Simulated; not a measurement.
# Nb2Te: one candidate of a structure search

The task: take a trial cell of Nb2Te to zero force and stress.

Program: an electronic-structure code. Level of theory: DFT PBE, scalar-relativistic, plane waves, PAW. These are calculated values, not measurements.

## Step 1: The starting structure

Symmetry: P6/mmm, No. 191, hexagonal system. Conventional cell: a = 3.389 Å, b = 3.389 Å, c = 7.292 Å, α = 90.00°, β = 90.00°, γ = 120.00°. Nb (site symmetry 6mm) is surrounded by 1 Te at 2.03 Å. Te (site symmetry 6/mmm) has 2 Nb at 2.03 Å in its first shell of neighbours.

As a file:

```xyz
3
Lattice="3.3889 0.0000 0.0000 -1.6944 2.9349 0.0000 0.0000 0.0000 7.2916" Properties=species:S:1:pos:R:3 pbc="T T T"
Nb    0.0000    0.0000    5.2588
Nb    0.0000    0.0000    2.0328
Te    0.0000    0.0000    0.0000
```

The cell is invented: random cell by space group and Wyckoff sites (P6/mmm, No. 191). The dimensions are guesses.

## Step 2: Probe: one point on a coarse mesh

input.yaml

```yaml
crystal:
  lattice:
    - [3.38889651, 0.0, 0.0]
    - [-1.69444825, 2.93487047, 0.0]
    - [0.0, 0.0, 7.29163441]
  atoms:
    - { symbol: Nb, position: [0.0, 0.0, 0.72121448] }
    - { symbol: Nb, position: [0.0, 0.0, 0.27878552] }
    - { symbol: Te, position: [0.0, 0.0, 0.0] }
basis:
  ecutwfc: 420
kpoints:
  mp_grid: { grid: [6, 6, 4] }
hamiltonian:
  xc: pbe
scf:
  occupations: { method: gaussian, width: 0.1 }
  lower_state_search: "off"
output:
  forces: true
  stress: true
  eigenvalues: true
```

On the command line:

```console
> dft run input.yaml --threads 1 --pin off --max-ram 2560MiB --backend cpu --events-out ev --progress --plain --runs-dir out
```

Standard output, shortened:

```text
[...]
SCF converged after 8 iterations
Free energy (F): -16072.608738 eV
[...]
E sigma→0 (E₀):  -16072.601947 eV
Entropy (-TS):   -0.013581 eV (-4.527 meV/atom)
Fermi energy:    12.931431 eV
[...]
--- Forces (eV/Å), atoms counted from 1 ---
  atom   1  Nb    -0.00000000    -0.00000000   -21.78652398
  atom   2  Nb     0.00000000     0.00000000    21.78652398
  atom   3  Te    -0.00000000     0.00000000     0.00000000
[...]
--- Stress (GPa, compression-positive) ---
      -14.259138       0.000000      -0.000000
       -0.000000     -14.259138       0.000000
       -0.000000       0.000000     184.119567
  P = ⅓ Tr σ = 51.8671 GPa (518.671 kbar)
--- Band table (eV; the first three rows and the last of 21) ---
  k-point 0: bands = ["-42.0185", "-41.9554", "-25.6352", "-24.8455", "-24.8455", "-24.5454", "-24.5454", "-18.7593", "-18.2873", "-17.7575", "-17.7575", "-17.6821", "-17.6821", "-0.2635", "8.7558", "9.5205", "10.4068", "11.2433", "11.2433", "11.4911", "13.3197", "13.3197", "13.5371", [...]
[...]
```

It took 2.7 s on 1 thread of Intel Xeon at 2.70GHz, shared host; peak memory 0.37 GiB.

From the probe: pressure 51.9 GPa, largest force 21.79 eV/Å, gap on this mesh none (metal). A cheap, loose relaxation comes first.

## Step 3: Coarse relaxation

input.yaml, as its differences from that of step 2:

```diff
@@ -22 +22,6 @@
   eigenvalues: true
+relax:
+  adjacent_minimum: "off"
+  f_tol: 0.04
+  max_steps: 70
+  cell: { stress_tol: 0.4 }
```

On the command line:

```console
> dft run input.yaml --threads 1 --pin off --max-ram 2560MiB --backend cpu --events-out ev --progress --plain --runs-dir out
```

Standard output:

```text
Warning: RAYON_NUM_THREADS=1 ignored (pool sized by the plan → 1); use --threads N
Engine: dft, x86_64-unknown-linux-gnu
Pseudopotentials: kind: paw
Pseudopotential: Nb, paw, valence charge 13, recommended cutoff 420 eV (normal), Nb.paw
Pseudopotential: Te, paw, valence charge 16, recommended cutoff 420 eV (normal), Te.paw
Functional definition: PBE
  parameter kappa = 0.804
  parameter beta = 0.06672455060314922
  exchange = pbe_x(kappa = kappa, mu = beta*pi^2/3)
  correlation = pbe_c(beta = beta)
Crystal: 3 atoms, lattice volume = 72.522 Å³
Basis set: ecut = 420 eV, 1441 PW (Γ), exchange–correlation on 48×48×100 points (8 copies of the dense FFT grid, shifted against one another)
Bands: 26, of which v1, the nominal top of the filled ones, is band 21 counted from 1 (20 counted from 0)
Symmetry: 24 space group operations
Space group: P6/mmm (ITA 191), of the structure as read, at distance tolerance 4.2e-5 Å
k-points: 21 of 144
Non-local potential: Nb, projectors of the file, l = 0: 3, l = 1: 2, l = 2: 2, l = 3: 1
Non-local potential: Te, projectors of the file, l = 0: 2, l = 1: 2, l = 2: 2, l = 3: 2
PAW form: soft (Blöchl's): semilocal exchange-correlation on the pseudo side does not see the compensation charge
PAW one-centre angular grid: Nb, 590 points (default); XC on 64 Gauss nodes
PAW one-centre angular grid: Te, 590 points (default); XC on 64 Gauss nodes
Initial density: superposition of atomic densities (neutral atoms: chi_scale 0, normalization atom), corrected by the library's trained network
Initial wavefunctions: pseudopotential atomic-orbital guess
Functional: x = pbe(κ = 0.804, μ = 0.2195149727645171), c = pbe(β = 0.06672455060314922)
SCF iter   1: F=—  HF=-16072.605949 eV  |F-HF|=—  |Δ(HF+E_count)|=         —  Δρ=7.60e-3  dr2=3.64e-2  ethr=1.77e-3  ⟨swp⟩=6.0  Hψ=2462  notcnv=0
preconditioner: auto → Kerker (q_TF=auto, 2.491 Å⁻¹)  [metal: Δε(μ)=0.105 eV  Ē_g=5.099 eV  σ=0.100 eV  W_gap=0.48  n_scr=22 (ndim 8)  ℏωp=17.4 eV  f_vac=0.000  D(μ)=2.69/eV (n_scr^D=24)]
SCF iter   2: F=—  HF=-16072.608998 eV  |F-HF|=—  |Δ(HF+E_count)|=   3.05e-3  Δρ=4.38e-3  dr2=1.80e-2  ethr=8.67e-5  ⟨swp⟩=2.6  Hψ=1053  notcnv=0
SCF iter   3: F=—  HF=-16072.609227 eV  |F-HF|=—  |Δ(HF+E_count)|=   2.30e-4  Δρ=9.54e-4  dr2=3.25e-3  ethr=4.29e-5  ⟨swp⟩=2.0  Hψ=587  notcnv=0
SCF iter   4: F=—  HF=-16072.608781 eV  |F-HF|=—  |Δ(HF+E_count)|=   4.46e-4  Δρ=3.20e-4  dr2=2.32e-4  ethr=7.73e-6  ⟨swp⟩=2.0  Hψ=651  notcnv=0
SCF iter   5: F=—  HF=-16072.608742 eV  |F-HF|=—  |Δ(HF+E_count)|=   3.87e-5  Δρ=1.07e-4  dr2=1.68e-5  ethr=5.52e-7  ⟨swp⟩=2.1  Hψ=684  notcnv=0
SCF iter   6: F=—  HF=-16072.608738 eV  |F-HF|=—  |Δ(HF+E_count)|=   4.26e-6  Δρ=3.77e-5  dr2=1.44e-6  ethr=4.01e-8  ⟨swp⟩=2.0  Hψ=831  notcnv=0
SCF iter   7: F=—  HF=-16072.608738 eV  |F-HF|=—  |Δ(HF+E_count)|=   2.28e-7  Δρ=1.18e-5  dr2=2.61e-7  ethr=3.43e-9  ⟨swp⟩=2.0  Hψ=895  notcnv=0
SCF iter   8: F=-16072.608738 eV  HF=-16072.608738 eV  |F-HF|=2.30e-9  |Δ(HF+E_count)|=   3.23e-8  Δρ=3.14e-6  dr2=7.09e-9  ethr=2.38e-10  ⟨swp⟩=7.6  Hψ=2330  notcnv=0
SCF 1 converged in 8 iterations: F = -16072.608738 eV  dr2 = 7.09e-9
relax step   1: F+E_penalty+E_count = -16072.60873781 eV  Δ(F+E_penalty+E_count) = +0.000e0 eV  max|allowed force component| = 2.179e1 eV/Å  Δτ_max = 0.0000 Å  P = +51.867 GPa  Ω = 72.522 Å³  (8 SCF iters, dr2 threshold 1.00e-7 eV, accepted)
Crystal: 3 atoms, lattice volume = 74.906 Å³
Basis set: ecut = 420 eV, 1465 PW (Γ), exchange–correlation on 48×48×100 points (8 copies of the dense FFT grid, shifted against one another)
Initial density: handed on by an earlier stage of this run
Initial wavefunctions: those handed on with the density
iter 1 solved again at ethr=2.44e-3 eV; its pass at ethr=3.10e-3 eV (dr2=1.02e0 eV) is discarded
SCF iter   1: F=—  HF=-16079.709143 eV  |F-HF|=—  |Δ(HF+E_count)|=         —  Δρ=2.42e-2  dr2=1.03e0  ethr=2.44e-3  ⟨swp⟩=1.0  Hψ=3366  notcnv=0
preconditioner: auto → Kerker (q_TF=auto, 2.477 Å⁻¹)  [metal: Δε(μ)=0.027 eV  Ē_g=4.627 eV  σ=0.100 eV  W_gap=0.15  n_scr=22 (ndim 8)  ℏωp=17.2 eV  f_vac=0.000  D(μ)=5.36/eV (n_scr^D=50)]
SCF iter   2: F=—  HF=-16079.620142 eV  |F-HF|=—  |Δ(HF+E_count)|=   8.90e-2  Δρ=1.41e-2  dr2=4.54e-1  ethr=2.44e-3  ⟨swp⟩=1.6  Hψ=563  notcnv=0
SCF iter   3: F=—  HF=-16079.554453 eV  |F-HF|=—  |Δ(HF+E_count)|=   6.57e-2  Δρ=2.64e-3  dr2=3.21e-2  ethr=1.08e-3  ⟨swp⟩=2.1  Hψ=773  notcnv=0
SCF iter   4: F=—  HF=-16079.550696 eV  |F-HF|=—  |Δ(HF+E_count)|=   3.76e-3  Δρ=1.11e-3  dr2=2.10e-3  ethr=7.63e-5  ⟨swp⟩=1.4  Hψ=701  notcnv=0
SCF iter   5: F=—  HF=-16079.550325 eV  |F-HF|=—  |Δ(HF+E_count)|=   3.71e-4  Δρ=4.25e-4  dr2=2.18e-4  ethr=4.99e-6  ⟨swp⟩=2.1  Hψ=702  notcnv=0
SCF iter   6: F=—  HF=-16079.550259 eV  |F-HF|=—  |Δ(HF+E_count)|=   6.62e-5  Δρ=1.09e-4  dr2=1.53e-5  ethr=5.18e-7  ⟨swp⟩=2.1  Hψ=864  notcnv=0
SCF iter   7: F=—  HF=-16079.550257 eV  |F-HF|=—  |Δ(HF+E_count)|=   2.39e-6  Δρ=2.75e-5  dr2=4.32e-7  ethr=3.64e-8  ⟨swp⟩=2.0  Hψ=939  notcnv=0
SCF iter   8: F=-16079.550257 eV  HF=-16079.550257 eV  |F-HF|=1.52e-8  |Δ(HF+E_count)|=   6.61e-8  Δρ=6.72e-6  dr2=4.68e-8  ethr=7.14e-10  ⟨swp⟩=6.6  Hψ=2300  notcnv=0
SCF 2 converged in 8 iterations: F = -16079.550257 eV  dr2 = 4.68e-8
relax step   2: F+E_penalty+E_count = -16079.55025660 eV  Δ(F+E_penalty+E_count) = -6.942e0 eV  max|allowed force component| = 5.607e0 eV/Å  Δτ_max = 0.1950 Å  P = +7.715 GPa  Ω = 74.906 Å³  energy of the carried Pulay correction = -7.272e-4 eV  (8 SCF iters, dr2 threshold 3.00e-7 eV, accepted)
Crystal: 3 atoms, lattice volume = 76.254 Å³
Basis set: ecut = 420 eV, 1491 PW (Γ), exchange–correlation on 48×48×100 points (8 copies of the dense FFT grid, shifted against one another)
iter 1 solved again at ethr=5.46e-4 eV; its pass at ethr=3.10e-3 eV (dr2=2.30e-1 eV) is discarded
SCF iter   1: F=—  HF=-16080.490377 eV  |F-HF|=—  |Δ(HF+E_count)|=         —  Δρ=9.40e-3  dr2=2.30e-1  ethr=5.46e-4  ⟨swp⟩=1.0  Hψ=3110  notcnv=0
preconditioner: auto → Kerker (q_TF=auto, 2.470 Å⁻¹)  [metal: Δε(μ)=0.017 eV  Ē_g=4.506 eV  σ=0.100 eV  W_gap=0.09  n_scr=24 (ndim 8)  ℏωp=17.0 eV  f_vac=0.000  D(μ)=5.86/eV (n_scr^D=50)]
SCF iter   2: F=—  HF=-16080.473554 eV  |F-HF|=—  |Δ(HF+E_count)|=   1.68e-2  Δρ=5.51e-3  dr2=9.67e-2  ethr=5.46e-4  ⟨swp⟩=1.0  Hψ=546  notcnv=0
SCF iter   3: F=—  HF=-16080.460858 eV  |F-HF|=—  |Δ(HF+E_count)|=   1.27e-2  Δρ=9.29e-4  dr2=1.89e-3  ethr=2.30e-4  ⟨swp⟩=2.0  Hψ=634  notcnv=0
SCF iter   4: F=—  HF=-16080.460744 eV  |F-HF|=—  |Δ(HF+E_count)|=   1.14e-4  Δρ=3.94e-4  dr2=2.05e-4  ethr=4.49e-6  ⟨swp⟩=2.1  Hψ=748  notcnv=0
SCF iter   5: F=—  HF=-16080.460683 eV  |F-HF|=—  |Δ(HF+E_count)|=   6.09e-5  Δρ=1.09e-4  dr2=2.18e-5  ethr=4.88e-7  ⟨swp⟩=2.2  Hψ=772  notcnv=0
SCF iter   6: F=—  HF=-16080.460679 eV  |F-HF|=—  |Δ(HF+E_count)|=   4.03e-6  Δρ=3.45e-5  dr2=9.44e-7  ethr=5.19e-8  ⟨swp⟩=2.0  Hψ=855  notcnv=0
SCF iter   7: F=-16080.460679 eV  HF=-16080.460679 eV  |F-HF|=9.06e-9  |Δ(HF+E_count)|=   1.01e-7  Δρ=7.87e-6  dr2=4.38e-8  ethr=7.14e-10  ⟨swp⟩=7.0  Hψ=2479  notcnv=0
SCF 3 converged in 7 iterations: F = -16080.460679 eV  dr2 = 4.38e-8
relax step   3: F+E_penalty+E_count = -16080.46067894 eV  Δ(F+E_penalty+E_count) = -9.104e-1 eV  max|allowed force component| = 3.176e0 eV/Å  Δτ_max = 0.0483 Å  P = -1.044 GPa  Ω = 76.254 Å³  energy of the carried Pulay correction = -1.128e-3 eV  (7 SCF iters, dr2 threshold 3.00e-7 eV, accepted)
[... 13 lines left out ...]
relax step   4: F+E_penalty+E_count = -16081.49598475 eV  Δ(F+E_penalty+E_count) = -1.035e0 eV  max|allowed force component| = 1.223e0 eV/Å  Δτ_max = 0.1084 Å  P = -0.276 GPa  Ω = 69.171 Å³  energy of the carried Pulay correction = +1.064e-3 eV  (7 SCF iters, dr2 threshold 3.00e-7 eV, accepted)
[... 11 lines left out ...]
relax step   5: F+E_penalty+E_count = -16081.77958927 eV  Δ(F+E_penalty+E_count) = -2.836e-1 eV  max|allowed force component| = 4.940e-1 eV/Å  Δτ_max = 0.0445 Å  P = +6.354 GPa  Ω = 63.239 Å³  energy of the carried Pulay correction = +3.076e-3 eV  (7 SCF iters, dr2 threshold 3.00e-7 eV, accepted)
[... 11 lines left out ...]
relax step   6: F+E_penalty+E_count = -16081.89417226 eV  Δ(F+E_penalty+E_count) = -1.146e-1 eV  max|allowed force component| = 7.405e-2 eV/Å  Δτ_max = 0.0277 Å  P = -0.519 GPa  Ω = 66.446 Å³  energy of the carried Pulay correction = +1.967e-3 eV  (6 SCF iters, dr2 threshold 3.00e-7 eV, accepted)
[... 11 lines left out ...]
relax step   7: F+E_penalty+E_count = -16081.89672103 eV  Δ(F+E_penalty+E_count) = -2.549e-3 eV  max|allowed force component| = 4.442e-2 eV/Å  Δτ_max = 0.0101 Å  P = +0.152 GPa  Ω = 66.082 Å³  energy of the carried Pulay correction = +2.090e-3 eV  (6 SCF iters, dr2 threshold 3.00e-7 eV, accepted)
[... 12 lines left out ...]
relax step   8: F+E_penalty+E_count = -16081.89687889 eV  Δ(F+E_penalty+E_count) = -1.579e-4 eV  max|allowed force component| = 1.049e-2 eV/Å  Δτ_max = 0.0040 Å  P = -0.055 GPa  Ω = 66.181 Å³  energy of the carried Pulay correction = +2.057e-3 eV  (6 SCF iters, dr2 threshold 1.23e-7 eV, accepted)
Basis set: ecut = 420 eV, 1277 PW (Γ), exchange–correlation on 48×48×120 points (8 copies of the dense FFT grid, shifted against one another)
Initial wavefunctions: pseudopotential atomic-orbital guess (no wavefunctions were taken with the density)
iter 1 solved again at ethr=9.86e-8 eV; its pass at ethr=3.10e-3 eV (dr2=4.14e-5 eV) is discarded
SCF iter   1: F=—  HF=-16081.898183 eV  |F-HF|=—  |Δ(HF+E_count)|=         —  Δρ=3.47e-4  dr2=6.50e-6  ethr=9.86e-8  ⟨swp⟩=3.2  Hψ=3804  notcnv=0
preconditioner: auto → Kerker (q_TF=auto, 2.529 Å⁻¹)  [metal: Δε(μ)=0.068 eV  Ē_g=5.017 eV  σ=0.100 eV  W_gap=0.36  n_scr=24 (ndim 8)  ℏωp=18.3 eV  f_vac=0.000  D(μ)=5.07/eV (n_scr^D=50)]
SCF iter   2: F=—  HF=-16081.898277 eV  |F-HF|=—  |Δ(HF+E_count)|=   9.35e-5  Δρ=1.82e-4  dr2=1.90e-6  ethr=1.55e-8  ⟨swp⟩=2.7  Hψ=903  notcnv=0
SCF iter   3: F=—  HF=-16081.898310 eV  |F-HF|=—  |Δ(HF+E_count)|=   3.34e-5  Δρ=1.45e-5  dr2=4.23e-8  ethr=4.53e-9  ⟨swp⟩=2.1  Hψ=848  notcnv=0
SCF iter   4: F=—  HF=-16081.898310 eV  |F-HF|=—  |Δ(HF+E_count)|=   8.64e-8  Δρ=1.98e-6  dr2=2.79e-9  ethr=1.01e-10  ⟨swp⟩=2.0  Hψ=701  notcnv=0
iter 5 did not close the SCF: its close was put off for the readings that it lacked (scf_convergence_deferred on its scf_iter line)
SCF iter   5: F=-16081.898310 eV  HF=-16081.898310 eV  |F-HF|=1.82e-11  |Δ(HF+E_count)|=   1.92e-9  Δρ=2.66e-7  dr2=5.11e-11  ethr=6.65e-12  ⟨swp⟩=2.3  Hψ=783  notcnv=0
SCF iter   6: F=-16081.898310 eV  HF=-16081.898310 eV  |F-HF|=3.64e-12  |Δ(HF+E_count)|=  7.28e-12  Δρ=5.45e-8  dr2=3.61e-12  ethr=1.00e-12  ⟨swp⟩=2.4  Hψ=1677  notcnv=0
SCF 9 converged in 6 iterations: F = -16081.898310 eV  dr2 = 3.61e-12
relax step   9: F+E_penalty+E_count = -16081.89831008 eV  Δ(F+E_penalty+E_count) = -1.431e-3 eV  max|allowed force component| = 1.032e-2 eV/Å  Δτ_max = 0.0000 Å  P = -0.013 GPa  Ω = 66.181 Å³  stress off target by 1.17e-1 GPa  SCF on the basis re-selected at this cell (its energy is not comparable with the rows above)  (6 SCF iters)
basis re-selected at this cell: Δ(F+E_penalty+E_count) = -1.431e-3 eV, ΔP = +0.041 GPa vs the last step (what re-selecting the basis moved, of the pressure what is left beyond the Pulay correction that the steps carried, after the strain that the cell walked since its last selection, with what the two solves' SCF thresholds leave and, on support functions, any second-order correction that the steps lacked; it is no measure of the basis error at this ecutwfc). The dense FFT grid was sized anew with the basis: this SCF ran on 24×24×60 points, the steps before it on 24×24×50, so part of this shift can come from that change (see relax.cell in the input reference). This SCF's stress stands 1.17e-1 GPa from its target on what of the cell is left free (relax.cell.stress_tol is 4.00e-1 GPa) and its largest allowed force component is 1.03e-2 eV/Å (relax.f_tol is 4.00e-2 eV/Å): within both
SCF converged after 6 iterations
Free energy (F): -16081.898310 eV
Harris-Foulkes:  -16081.898310 eV  (|F-HF|=3.64e-12)
Internal energy: -16081.872963 eV  (E = F + TS)
E sigma→0 (E₀):  -16081.885637 eV
Entropy (-TS):   -0.025347 eV (-8.449 meV/atom)
Fermi energy:    15.040693 eV
--- Per-component energies (eV) ---
  E_band       = -397.297305
  E_kinetic    = 966.969153
  E_local      = -2574.391159  (includes V_loc(G=0)·N_el)
  E_nonlocal   = -68.570425
  E_hartree    = 1200.810848
  E_xc         = -473.684514
  E_vxc        = -527.853539  (∫ρ·V_xc dr)
  E_paw        = -10809.371099  (= ΣΔE_a)
  E_vpaw       = -595.072893  (= ΣTr[D̂ρ^β])
  E_aug_tail   = -0.000187  (compensation charges beyond the density's cutoff)
  E_ewald      = -4323.635582
  E_smearing   = -0.025347  (= −TS)
  E_closure    = -0.000000  (closes the sum)
  Σ components = -16081.898310   (vs F -16081.898310, Δ=0.00e0)
--- Forces (eV/Å), atoms counted from 1 ---
  atom   1  Nb     0.00000000     0.00000000    -0.01032140
  atom   2  Nb    -0.00000000     0.00000000     0.01032140
  atom   3  Te    -0.00000000     0.00000000     0.00000000
  max |Σ_I F_I| component: 2.31e-18 eV/Å
--- Stress (GPa, compression-positive) ---
       -0.078636      -0.000000      -0.000000
       -0.000000      -0.078636       0.000000
        0.000000       0.000000       0.116795
  P = ⅓ Tr σ = -0.0135 GPa (-0.135 kbar)
--- Band table (eV; the first three rows and the last of 21) ---
  k-point 0: bands = ["-39.9515", "-39.8587", "-22.9262", "-22.9262", "-22.8343", "-22.7652", "-22.7652", "-16.4804", "-15.7821", "-15.5066", "-15.5066", "-15.4380", "-15.4380", "-0.1330", "8.5364", "10.1278", "12.0744", "13.1404", "15.2966", "15.2966", "15.7050", "15.7050", "16.6769", "16.6769", "17.0044", "18.3731"]
  k-point 1: bands = ["-39.9515", "-39.8587", "-22.9262", "-22.9262", "-22.8342", "-22.7652", "-22.7652", "-16.4822", "-15.7805", "-15.5065", "-15.5065", "-15.4381", "-15.4381", "-0.1246", "8.2910", "10.5052", "11.8875", "13.3721", "15.2972", "15.2972", "15.7042", "15.7042", "16.7293", "16.7461", "16.7461", "18.1616"]
  k-point 2: bands = ["-39.9515", "-39.8588", "-22.9262", "-22.9262", "-22.8341", "-22.7652", "-22.7652", "-16.4839", "-15.7789", "-15.5064", "-15.5064", "-15.4382", "-15.4382", "-0.1161", "8.1027", "10.8927", "11.6535", "13.6161", "15.2978", "15.2978", "15.7034", "15.7034", "16.4259", "16.8308", "16.8308", "17.9606"]
  k-point 20: bands = ["-39.8274", "-39.7380", "-22.8684", "-22.8684", "-22.7982", "-22.7982", "-22.7629", "-16.3301", "-16.0716", "-16.0716", "-15.9821", "-15.9821", "-15.6600", "4.8574", "9.4748", "9.4748", "11.8302", "13.1026", "13.1026", "14.1922", "14.1922", "15.0896", "15.0896", "16.5388", "16.5388", "16.7240"]
--- Relaxed structure (8 steps of the walk, 8 accepted, 1 SCFs on fresh bases) ---
  F+E_penalty+E_count = -16081.89831008 eV   max|allowed force component| = 1.032e-2 eV/Å   (the final SCF, on the basis selected at the relaxed cell)
  cell:  # Å, volume = 66.1809 Å³
    - [3.0201442694912894, -2.572638448676678e-9, 0.0]
    - [-1.5100721325176745, 2.6155216617597716, 0.0]
    - [0.0, 0.0, 8.378121401339927]
  atoms:
    - { symbol: Nb, position: [2.696871402184023e-37, 5.60737557374999e-38, 0.6622498764852572] }
    - { symbol: Nb, position: [2.696871402184023e-37, 5.60737557374999e-38, 0.33775012351474304] }
    - { symbol: Te, position: [-5.393742804368046e-37, -1.121475114749998e-37, 0.0] }
```

Run time: 28 s. Hardware: 1 thread of Intel Xeon at 2.70GHz, shared host; peak memory 0.4 GiB.

Relaxation path:

```
step  energy from step 1 (eV/cell)  largest force component (eV/Å)  pressure (GPa)  volume (Å³)
   1                        0.0000                         21.7865           51.87        72.52
   2                       -6.9415                          5.6073            7.71        74.91
   3                       -7.8519                          3.1759           -1.04        76.25
   4                       -8.8872                          1.2233           -0.28        69.17
   5                       -9.1709                          0.4940            6.35        63.24
   6                       -9.2854                          0.0740           -0.52        66.45
   7                       -9.2880                          0.0444            0.15        66.08
   8                       -9.2881                          0.0105           -0.05        66.18
   9                       -9.2896                          0.0103           -0.01        66.18
```

Step 1 is the start. Step 9 repeats the geometry before it on a plane-wave basis chosen anew for that cell, so its energy need not be comparable with the rows above.

|  | before | after | change |
| --- | --- | --- | --- |
| a (Å) | 3.389 | 3.020 | -10.9 % |
| b (Å) | 3.389 | 3.020 | -10.9 % |
| c (Å) | 7.292 | 8.378 | +14.9 % |
| volume (Å³/atom) | 24.17 | 22.06 | -8.7 % |
| shortest distance (Å) | 2.033 | 2.719 | +33.7 % |
| space group (0.01 Å) | P6/mmm | P6/mmm | same |

The run keeps the 24 symmetry operations of the start, so it could not have lowered the symmetry.

## Step 4: Spin check on a coarse mesh

input.yaml

```yaml
crystal:
  lattice:
    - [3.0201442695, 0.0, 0.0]
    - [-1.5100721347, 2.6155216605, 0.0]
    - [0.0, 0.0, 8.3781214013]
  atoms:
    - { symbol: Nb, position: [0.0, 0.0, 0.6622498765], spin: 1.0 }
    - { symbol: Nb, position: [0.0, 0.0, 0.3377501235], spin: 1.0 }
    - { symbol: Te, position: [0.0, 0.0, 0.0] }
basis:
  ecutwfc: 420
kpoints:
  mp_grid: { grid: [6, 6, 2] }
hamiltonian:
  xc: pbe
scf:
  occupations: { method: gaussian, width: 0.1 }
  lower_state_search: "off"
output:
  forces: true
  stress: true
  eigenvalues: true
  populations: true
magnetization:
  spin_polarized: true
```

On the command line:

```console
> dft run input.yaml --threads 1 --pin off --max-ram 2560MiB --backend cpu --events-out ev --progress --plain --runs-dir out
```

Standard output, shortened:

```text
[...]
SCF converged after 17 iterations
Magnetization: 0.0000 μB (21.0000 up, 21.0000 down)
Absolute magnetization: 0.0000 μB (∫|ρ↑−ρ↓|, with the PAW one-centre terms)
Spin contamination: 0.0000 ħ² per cell (⟨S²⟩ above its minimum at these occupations)
Per-site moments (μB) at R_I (Å): [(4.078576720813287e-6, 1.1214630591969188), (4.07857672078248e-6, 1.1214630591969188), (1.4866423078750133e-7, 1.1672560094196656)]
Free energy (F): -16082.003864 eV
[...]
E sigma→0 (E₀):  -16081.991414 eV
Entropy (-TS):   -0.024899 eV (-8.300 meV/atom)
Fermi energy:    14.955339 eV
[...]
--- Forces (eV/Å), atoms counted from 1 ---
  atom   1  Nb     0.00000000     0.00000000    -0.43115500
  atom   2  Nb     0.00000000    -0.00000000     0.43115500
  atom   3  Te     0.00000000     0.00000000     0.00000000
[...]
--- Stress (GPa, compression-positive) ---
        2.182794      -0.000000       0.000000
        0.000000       2.182794       0.000000
        0.000000       0.000000      -1.278444
  P = ⅓ Tr σ = 1.0290 GPa (10.290 kbar)
--- Band table (eV; the first three rows and the last of 28) ---
[...]
--- Löwdin populations: 3 sites ---
  site symbol       q [e]    m [muB]
     0     Nb     13.0154     0.0000
     1     Nb     13.0154     0.0000
     2     Te     15.7101    -0.0000
  spilling = 0.006168 (of n_electrons = 42.000000)
```

It took 7.5 s on 1 thread of Intel Xeon at 2.70GHz, shared host; peak memory 0.38 GiB.

By site:

```
atom  Löwdin electrons
 Nb1             13.02
 Nb2             13.02
 Te3             15.71
```

The Löwdin counts miss 0.26 of the 42 electrons, which the atomic orbitals do not span, so they are no charges.

The same cell is solved with trial moments on Nb. The largest site moment that stays is 0.00 μB and the cell's total 0.00 μB. The workflow keeps spin only above 0.25 μB on a site, so the next run goes without spin.

(Part 1 of 2 ends here.)
